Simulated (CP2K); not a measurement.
**GeH3Cl (SMILES [Cl][GeH3]) at Pade/SZV-MOLOPT-SR-GTH (core potential)**

What is the energy change on altering one bond length of GeH3Cl at Pade/SZV-MOLOPT-SR-GTH (core potential)? 

The results are computed with CP2K 2026.2.

2 further runs of the same task are left out: 1 that didn't finish, 1 set aside as unsound or not needed.

## Step 1: The structure to begin with

The species is GeH3Cl (5 atoms), meant as a singlet with charge 0. SMILES: `[Cl][GeH3]`. The shape is that of a PBE0-D4/def2-TZVP optimisation.

Bond lengths: Cl1–Ge2 2.155 Å, Ge2–H3 1.532 Å, Ge2–H4 1.532 Å, Ge2–H5 1.532 Å. Angles: Cl1–Ge2–H3 107.1°, Cl1–Ge2–H4 107.1°, Cl1–Ge2–H5 107.1°, H3–Ge2–H4 111.7°, H3–Ge2–H5 111.7°, H4–Ge2–H5 111.7°.

## Step 2: The energy at Pade/SZV-MOLOPT-SR-GTH (core potential)

The input, run.inp:

```
&GLOBAL
    PROJECT run
    RUN_TYPE ENERGY
    PRINT_LEVEL MEDIUM
&END GLOBAL

&FORCE_EVAL
    METHOD Quickstep
    &DFT
        BASIS_SET_FILE_NAME BASIS_MOLOPT
        POTENTIAL_FILE_NAME GTH_POTENTIALS
        CHARGE 0
        MULTIPLICITY 1
        &QS
            METHOD GPW
            EPS_DEFAULT 1.0E-10
        &END QS
        &MGRID
            CUTOFF 400
            REL_CUTOFF 50
            NGRIDS 4
        &END MGRID
        &POISSON
            PERIODIC NONE
            POISSON_SOLVER MULTIPOLE
        &END POISSON
        &SCF
            SCF_GUESS ATOMIC
            EPS_SCF 1.0E-06
            MAX_SCF 150
            ADDED_MOS 10
            &DIAGONALIZATION
                ALGORITHM STANDARD
            &END DIAGONALIZATION
            &MIXING
                METHOD PULAY_MIXING
                ALPHA 0.4
                NBUFFER 4
            &END MIXING
        &END SCF
        &XC
            &XC_FUNCTIONAL PADE
            &END XC_FUNCTIONAL
        &END XC
        &PRINT
            &MOMENTS
                PERIODIC F
                REFERENCE COM
                MAX_MOMENT 1
            &END MOMENTS
            &MO ON
                ENERGIES T
                OCCUPATION_NUMBERS T
                NDIGITS 6
                &EACH
                    QS_SCF 0
                &END EACH
                ADD_LAST NUMERIC
            &END MO
            &HIRSHFELD OFF
            &END HIRSHFELD
        &END PRINT
    &END DFT
    &SUBSYS
        &CELL
            ABC [angstrom] 9.9 9.3 9.4
            PERIODIC NONE
        &END CELL
        &COORD
            SCALED T
            Cl   0.35554040   0.53444086   0.59382979
            Ge   0.56135859   0.53564516   0.51915957
            H    0.56121717   0.60769892   0.37261702
            H    0.60754040   0.37867742   0.51064894
            H    0.64445960   0.62132258   0.62738298
        &END COORD
        &KIND Cl
            BASIS_SET SZV-MOLOPT-SR-GTH-q7
            POTENTIAL GTH-PADE-q7
        &END KIND
        &KIND Ge
            BASIS_SET SZV-MOLOPT-SR-GTH-q4
            POTENTIAL GTH-PADE-q4
        &END KIND
        &KIND H
            BASIS_SET SZV-MOLOPT-SR-GTH-q1
            POTENTIAL GTH-PADE-q1
        &END KIND
    &END SUBSYS
&END FORCE_EVAL
```

On the command line:

```bash
OMP_NUM_THREADS=1 cp2k.psmp -i run.inp -o run.out
```

The program printed:

```text
CP2K| version string:                                       CP2K version 2026.2
[...]
 GLOBAL| Method name                                                        CP2K
[...]
 GLOBAL| Run type                                                         ENERGY
[...]
 *** WARNING in qs_environment.F:2210 :: More added MOs requested than     ***
 *** available. The full set of unoccupied MOs will be used. Use           ***
 *** 'ADDED_MOS -1' to always use all available MOs and to get rid of this ***
[...]
 DFT| Spin restricted Kohn-Sham (RKS) calculation                            RKS
 DFT| Multiplicity                                                             1
[...]
 DFT| Charge                                                                   0
[...]
 FUNCTIONAL| PADE:
 QS| Method:                                                                 GPW
[...]
 QS| Density cutoff [a.u.]:                                                200.0
[...]
 QS| Relative density cutoff [a.u.]:                                        25.0
[...]
                             - Atoms:                                          5
[...]
                             - Spherical basis functions:                     11
[...]
 Number of electrons:                                                         14
[...]
     1 NoMix/Diag. 0.40E+00    0.3     1.04340017       -20.1040101583 -2.01E+01
[...]
    14 Pulay/Diag. 0.40E+00    0.4     0.00000069       -20.6111621073 -1.70E-07
  *** SCF run converged in    14 steps ***
[...]
  Overlap energy of the core charge distribution:               0.00000207874795
  Self energy of the core charge distribution:                -46.30355387468160
  Core Hamiltonian energy:                                     11.66206604785608
  Hartree energy:                                              19.13188601841415
  Exchange-correlation energy:                                 -5.10156237759942
  Total energy:                                               -20.61116210726284
[...]
                     Mulliken Population Analysis
 #  Atom  Element  Kind  Atomic population                           Net charge
       1     Cl       1          7.331926                             -0.331926
       2     Ge       2          3.817374                              0.182626
       3     H        3          0.950111                              0.049889
       4     H        3          0.950101                              0.049899
       5     H        3          0.950488                              0.049512
 # Total charge                             14.000000                 -0.000000
[...]
  Dipole moment [Debye]
    X=  0.3045925E+01 Y=  0.1445346E-01 Z= -0.1052107E+01  Total=      3.2225451
 ENERGY| Total FORCE_EVAL ( QS ) energy [hartree]            -20.611162107262842
[...]
```

It took 6.6 s on 1 thread of Arm Neoverse V1, shared host; peak memory 0.95 GiB.

## Step 3: The distorted shape

The input, gas.inp:

```
&GLOBAL
  PROJECT_NAME gas
  RUN_TYPE ENERGY
  PRINT_LEVEL MEDIUM
&END GLOBAL
&FORCE_EVAL
  METHOD Quickstep
  &DFT
    BASIS_SET_FILE_NAME BASIS_MOLOPT
    POTENTIAL_FILE_NAME GTH_POTENTIALS
    &QS
      METHOD GPW
      EPS_DEFAULT 1.0E-10
    &END QS
    &MGRID
      CUTOFF 400
      REL_CUTOFF 50
      NGRIDS 4
    &END MGRID
    &POISSON
      PERIODIC NONE
      POISSON_SOLVER MULTIPOLE
    &END POISSON
    &SCF
      SCF_GUESS ATOMIC
      EPS_SCF 1.0E-06
      MAX_SCF 150
      ADDED_MOS 5
      &DIAGONALIZATION
        ALGORITHM STANDARD
      &END DIAGONALIZATION
      &MIXING
        METHOD PULAY_MIXING
        ALPHA 0.3
        NBUFFER 4
      &END MIXING
    &END SCF
    &XC
      &XC_FUNCTIONAL PADE
      &END XC_FUNCTIONAL
    &END XC
    &PRINT
      &MOMENTS
        PERIODIC F
        REFERENCE COM
        MAX_MOMENT 1
      &END MOMENTS
      &MO ON
        ENERGIES T
        OCCUPATION_NUMBERS T
        NDIGITS 6
        &EACH
          QS_SCF 0
        &END EACH
        ADD_LAST NUMERIC
      &END MO
      &HIRSHFELD OFF
      &END HIRSHFELD
    &END PRINT
  &END DFT
  &SUBSYS
    &CELL
      ABC 10.8 10.2 10.6
      PERIODIC NONE
    &END CELL
    &COORD
      Cl    -2.863033    -0.981253    -0.579451
      Ge    -0.825433    -0.970053    -1.281351
      H     -0.826833    -0.299953    -2.658851
      H     -0.368233    -2.429853    -1.361351
      H      0.984500     0.782900     0.956700
    &END COORD
    &TOPOLOGY
      &CENTER_COORDINATES
      &END CENTER_COORDINATES
    &END TOPOLOGY
    &KIND Cl
      BASIS_SET SZV-MOLOPT-SR-GTH-q7
      POTENTIAL GTH-PADE-q7
    &END KIND
    &KIND Ge
      BASIS_SET SZV-MOLOPT-SR-GTH-q4
      POTENTIAL GTH-PADE-q4
    &END KIND
    &KIND H
      BASIS_SET SZV-MOLOPT-SR-GTH-q1
      POTENTIAL GTH-PADE-q1
    &END KIND
  &END SUBSYS
&END FORCE_EVAL
```

On the command line:

```bash
OMP_NUM_THREADS=1 cp2k.psmp -i gas.inp -o gas.out
```

The program printed (excerpt; [...] marks lines left out):

```text
CP2K| version string:                                       CP2K version 2026.2
[...]
 GLOBAL| Method name                                                        CP2K
[...]
 GLOBAL| Run type                                                         ENERGY
[...]
 DFT| Spin restricted Kohn-Sham (RKS) calculation                            RKS
 DFT| Multiplicity                                                             1
[...]
 DFT| Charge                                                                   0
[...]
 FUNCTIONAL| PADE:
 QS| Method:                                                                 GPW
[...]
 QS| Density cutoff [a.u.]:                                                200.0
[...]
 QS| Relative density cutoff [a.u.]:                                        25.0
[...]
                             - Atoms:                                          5
[...]
                             - Spherical basis functions:                     11
[...]
 Number of electrons:                                                         14
[...]
     1 NoMix/Diag. 0.30E+00    0.4     0.81669901       -20.0280054879 -2.00E+01
[...]
    18 Pulay/Diag. 0.30E+00    0.6     0.00000100       -20.3886111785  9.45E-07
  *** SCF run converged in    18 steps ***
[...]
  Overlap energy of the core charge distribution:               0.00000139051599
  Self energy of the core charge distribution:                -46.30355387468160
  Core Hamiltonian energy:                                     11.80891338914109
  Hartree energy:                                              19.14045034079817
  Exchange-correlation energy:                                 -5.03442242424959
  Total energy:                                               -20.38861117847594
[...]
                     Mulliken Population Analysis
 #  Atom  Element  Kind  Atomic population                           Net charge
       1     Cl       1          7.304591                             -0.304591
       2     Ge       2          3.827248                              0.172752
       3     H        3          0.953381                              0.046619
       4     H        3          0.953236                              0.046764
[...]
  Dipole moment [Debye]
    X=  0.2788885E+01 Y= -0.1135288E-01 Z= -0.1002292E+01  Total=      2.9635446
 ENERGY| Total FORCE_EVAL ( QS ) energy [hartree]            -20.388611178475937
[...]
```

It took 12 s on 1 thread of Arm Neoverse V1, shared host; peak memory 1.1 GiB.

## Step 4: What came out

Level: Pade/SZV-MOLOPT-SR-GTH (core potential).

| quantity | value |
| --- | --- |
| first shape: total energy | -20.61116 Eh |
| first shape: dipole moment | 3.22 D |
| first shape: HOMO energy | -5.76 eV |
| first shape: LUMO energy | 1.36 eV |
| first shape: HOMO–LUMO gap | 7.12 eV |
| distorted shape: total energy | -20.38861 Eh |
| distorted shape: dipole moment | 2.96 D |
| distorted shape: HOMO energy | -3.62 eV |
| distorted shape: LUMO energy | -2.60 eV |
| distorted shape: HOMO–LUMO gap | 1.03 eV |
| energy change with the Ge2–H5 bond stretched from 1.532 to 3.370 Å | 6.056 eV |

In words: One bond (distorted shape) is far stretched, which a spin-restricted single reference describes badly; a broken-symmetry solution may lie lower. With the Ge2–H5 bond stretched from 1.532 to 3.370 Å the energy rises by 6.06 eV (584 kJ/mol). The first shape isn't relaxed at this level, so the change isn't measured from a minimum. A restricted reference can't describe the breaking bond well at this length. The minimal basis adds a large error of its own.
